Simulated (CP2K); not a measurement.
**MNDO run of C3H8SSi (SMILES C=C(S)[SiH2]C)**

Aim: the energy difference between two shapes of C3H8SSi at MNDO, from 2 runs. 

Program for the calculation: CP2K 2026.2.

2 further runs of the same task are left out: 2 that didn't finish.

## Step 1: Starting point

C3H8SSi has 13 atoms, charge 0, and is taken as a singlet. SMILES: `C=C(S)[SiH2]C`. Geometry: a rough force-field guess. This is one conformer, not always the lowest.

Bond lengths: C1–C2 1.330 Å, C2–S3 1.717 Å, C2–Si4 1.858 Å, Si4–C5 1.892 Å, C1–H6 1.159 Å, C1–H7 1.045 Å, S3–H8 1.343 Å, Si4–H9 1.559 Å, Si4–H10 1.421 Å, C5–H11 1.106 Å, C5–H12 1.076 Å, C5–H13 1.037 Å. Some angles: C1–C2–S3 118.4°, C1–C2–Si4 128.2°, S3–C2–Si4 113.3°, C2–Si4–C5 111.2°, C2–C1–H6 117.3°, C2–C1–H7 126.7°, C2–S3–H8 101.4°, C2–Si4–H9 105.6°, C2–Si4–H10 113.1°, C5–Si4–H9 107.2°.

## Step 2: Energy and gradient at MNDO

Input file calc.py:

```python
import numpy as np
from ase import Atoms
from ase.calculators.cp2k import CP2K

atoms = Atoms(['C', 'C', 'S', 'Si', 'C', 'H', 'H', 'H', 'H', 'H', 'H', 'H', 'H'],
              positions=[(-0.302600, -0.421200, 2.017200),
                         (0.384900, -0.228500, 0.894700),
                         (1.811800, -1.149000, 0.641700),
                         (0.028900, 0.969600, -0.479500),
                         (-0.514000, 0.067100, -2.050700),
                         (-1.260800, 0.212300, 2.168700),
                         (-0.054200, -1.069700, 2.798400),
                         (1.910200, -1.811500, 1.805900),
                         (-1.186100, 1.816900, 0.007600),
                         (1.094100, 1.881000, -0.713900),
                         (-1.373900, -0.596600, -1.844100),
                         (-0.784000, 0.793000, -2.797100),
                         (0.265900, -0.498100, -2.433900)])
atoms.set_cell([13.3, 13.7, 15.6])
atoms.center()
cp2k_input = """
&FORCE_EVAL
   METHOD Quickstep
   &DFT
      &QS
         METHOD MNDO
         EPS_DEFAULT 1.0E-10
         &SE
            &COULOMB
               CUTOFF [angstrom] 50
               RC_RANGE [angstrom] 0
            &END COULOMB
            &EXCHANGE
               CUTOFF [angstrom] 50
               RC_RANGE [angstrom] 0
            &END EXCHANGE
         &END SE
      &END QS
      &POISSON
         PERIODIC NONE
         POISSON_SOLVER ANALYTIC
      &END POISSON
      &SCF
         SCF_GUESS ATOMIC
         EPS_SCF 1.0E-06
         MAX_SCF 100
         ADDED_MOS 2
         &DIAGONALIZATION
            ALGORITHM STANDARD
         &END DIAGONALIZATION
         &MIXING
            METHOD DIRECT_P_MIXING
            ALPHA 0.4
         &END MIXING
      &END SCF
      # extra output
      &PRINT
         &MOMENTS
            PERIODIC F
            REFERENCE COM
            MAX_MOMENT 1
         &END MOMENTS
         &MO ON
            ENERGIES T
            OCCUPATION_NUMBERS T
            NDIGITS 6
            &EACH
               QS_SCF 0
            &END EACH
            ADD_LAST NUMERIC
         &END MO
         &HIRSHFELD OFF
         &END HIRSHFELD
      &END PRINT
   &END DFT
   &SUBSYS
   &END SUBSYS
&END FORCE_EVAL
"""
cp2k = CP2K(command="cp2k.psmp -s", label="qs", inp=cp2k_input, basis_set=None, basis_set_file=None, potential_file=None, pseudo_potential=None, xc=None, cutoff=None, max_scf=None, charge=None, uks=False,
            force_eval_method=None, print_level="LOW", poisson_solver=None, stress_tensor=False)
atoms.calc = cp2k
print("E / eV:", round(atoms.get_potential_energy(), 6))
forces = atoms.get_forces()
print(np.array2string(forces, precision=5, suppress_small=True))
print("largest force / (eV/A): %.4f" % np.linalg.norm(forces, axis=1).max())
```

On the command line:

```console
OMP_NUM_THREADS=1 python calc.py
```

The log of the run:

```text
E / eV: -813.141166
[[-2.9369   2.92047 -0.91705]
 [ 1.62443  0.03185 -1.73936]
 [-0.81669  0.12731  1.05409]
 [-2.01848  0.1575   0.70852]
 [-0.97421  1.72134  3.27656]
 [ 1.7287  -1.38785  0.05342]
 [ 0.19981 -1.06802  1.36637]
 [ 0.1207   0.47351 -1.125  ]
 [ 2.07088 -1.37762 -0.87971]
 [-0.6116  -0.72581  0.13814]
 [-0.03047  0.07431 -0.05632]
 [-0.51898  0.78037 -0.81633]
 [ 2.1628  -1.72734 -1.06331]]
largest force / (eV/A): 4.2421
```

qs.out:

```text
CP2K| version string:                                       CP2K version 2026.2
 CP2K| Input file name                                                    qs.inp

[... 19 lines left out ...]
 *** WARNING in qs_kind_types.F:2264 :: Information provided in the input ***
[... 5 lines left out ...]
 *** WARNING in qs_kind_types.F:2264 :: Information provided in the input ***
[... 74 lines left out ...]
  *** SCF run converged in    16 steps ***
[... 9 lines left out ...]
  Heat of formation [kcal/mol]:                                 8.03908838382101
[... 14 lines left out ...]
 SE_DIPOLE| Moment [a.u.]           0.13602685       0.07632559      -0.36135575
[... 1 line left out ...]
 SE_DIPOLE| Derivative [a.u.]       0.00000000       0.00000000       0.00000000
[... 27 lines left out ...]
 -------------------------------------------------------------------------------
```

Run time: 3.6 s. Hardware: 1 thread of AMD EPYC, shared host; peak memory 0.18 GiB.

## Step 3: The distorted shape

Input file run.py:

```python
import numpy as np
from ase import Atoms
from ase.calculators.cp2k import CP2K

atoms = Atoms(['C', 'C', 'S', 'Si', 'C', 'H', 'H', 'H', 'H', 'H', 'H', 'H', 'H'],
              positions=[(-0.282675, -0.425537, 2.018294),
                         (0.439274, -0.258497, 0.907895),
                         (1.836863, -1.141071, 0.653293),
                         (0.014249, 0.965560, -0.477714),
                         (-0.545861, 0.077659, -2.040849),
                         (-1.274216, 0.191967, 2.163310),
                         (-0.059892, -1.101980, 2.818264),
                         (1.910556, -1.827164, 1.827537),
                         (-1.191595, 1.821996, 0.003414),
                         (1.111236, 1.881934, -0.699367),
                         (-1.347698, -0.600937, -1.867459),
                         (-0.788317, 0.801579, -2.795712),
                         (0.238616, -0.482651, -2.426221)])
atoms.set_cell([13.3, 13.7, 15.6])
atoms.center()
template = """
&FORCE_EVAL
    METHOD Quickstep
    &DFT
        CHARGE 0
        MULTIPLICITY 1
        ! Quickstep
        &QS
            METHOD MNDO
            EPS_DEFAULT 1.0E-10
            &SE
                &COULOMB
                    CUTOFF [angstrom] 50
                    RC_RANGE [angstrom] 0
                &END COULOMB
                &EXCHANGE
                    CUTOFF [angstrom] 50
                    RC_RANGE [angstrom] 0
                &END EXCHANGE
            &END SE
        &END QS
        ! isolated system
        &POISSON
            PERIODIC NONE
            POISSON_SOLVER ANALYTIC
        &END POISSON
        &SCF
            SCF_GUESS ATOMIC
            EPS_SCF 1.0E-06
            MAX_SCF 100
            ADDED_MOS 2
            &DIAGONALIZATION
                ALGORITHM STANDARD
            &END DIAGONALIZATION
            &MIXING
                METHOD DIRECT_P_MIXING
                ALPHA 0.4
            &END MIXING
        &END SCF
        ! extra output
        &PRINT
            &MOMENTS
                PERIODIC F
                REFERENCE COM
                MAX_MOMENT 1
            &END MOMENTS
            &MO ON
                ENERGIES T
                OCCUPATION_NUMBERS T
                NDIGITS 6
                &EACH
                    QS_SCF 0
                &END EACH
                ADD_LAST NUMERIC
            &END MO
            &HIRSHFELD OFF
            &END HIRSHFELD
        &END PRINT
    &END DFT
    &SUBSYS
    &END SUBSYS
&END FORCE_EVAL
"""
calc = CP2K(command="cp2k.psmp -s", label="job", inp=template, basis_set=None, basis_set_file=None, potential_file=None, pseudo_potential=None, xc=None, cutoff=None, max_scf=None, charge=None, uks=False,
            force_eval_method=None, print_level="LOW", poisson_solver=None, stress_tensor=False)
atoms.calc = calc
print("E / eV:", round(atoms.get_potential_energy(), 6))
forces = atoms.get_forces()
print(np.array2string(forces, precision=5, suppress_small=True))
print("largest force / (eV/A): %.4f" % np.linalg.norm(forces, axis=1).max())
```

On the command line:

```console
OMP_NUM_THREADS=1 python run.py
```

The log of the run:

```text
E / eV: -813.030122
[[-2.98141  2.17785 -0.25443]
 [-0.08231  1.19333 -1.69773]
 [ 0.09373 -0.74012  1.37527]
 [-1.36723  0.19238  1.10329]
 [ 0.45355  2.30425  2.87066]
 [ 2.34646 -1.54417 -0.11942]
 [-0.01425 -0.30072  0.54038]
 [ 0.20719  0.66027 -1.52223]
 [ 2.06307 -1.43232 -0.79435]
 [-0.96876 -0.95403  0.12894]
 [-1.46303 -0.78119  0.29499]
 [-0.66162  0.90688 -0.8481 ]
 [ 2.37461 -1.6824  -1.07726]]
largest force / (eV/A): 3.7089
```

job.out:

```text
CP2K| version string:                                       CP2K version 2026.2
 CP2K| Input file name                                                   job.inp

[... 19 lines left out ...]
 *** WARNING in qs_kind_types.F:2264 :: Information provided in the input ***
[... 5 lines left out ...]
 *** WARNING in qs_kind_types.F:2264 :: Information provided in the input ***
[... 75 lines left out ...]
  *** SCF run converged in    17 steps ***
[... 9 lines left out ...]
  Heat of formation [kcal/mol]:                                10.59982910015083
[... 14 lines left out ...]
 SE_DIPOLE| Moment [a.u.]           0.18606701       0.08305533      -0.27594504
[... 1 line left out ...]
 SE_DIPOLE| Derivative [a.u.]       0.00000000       0.00000000       0.00000000
[... 27 lines left out ...]
 -------------------------------------------------------------------------------
```

It took 3.3 s on 1 thread of AMD EPYC, shared host; peak memory 0.18 GiB.

## Step 4: Outcome

At MNDO:

| quantity | value |
| --- | --- |
| first shape: total energy | -29.88239 Eh |
| first shape: dipole moment | 1.00 D |
| first shape: HOMO energy | -9.24 eV |
| first shape: LUMO energy | 0.64 eV |
| first shape: HOMO–LUMO gap | 9.89 eV |
| first shape: heat of formation | 8.0 kcal/mol |
| distorted shape: total energy | -29.87831 Eh |
| distorted shape: dipole moment | 0.87 D |
| distorted shape: HOMO energy | -9.12 eV |
| distorted shape: LUMO energy | 0.70 eV |
| distorted shape: HOMO–LUMO gap | 9.82 eV |
| distorted shape: heat of formation | 10.6 kcal/mol |
| energy change with the atoms displaced | 0.111 eV |

With the atoms displaced the energy rises by 0.11 eV (2.6 kcal/mol). The first shape isn't relaxed at this level, so the change isn't measured from a minimum.
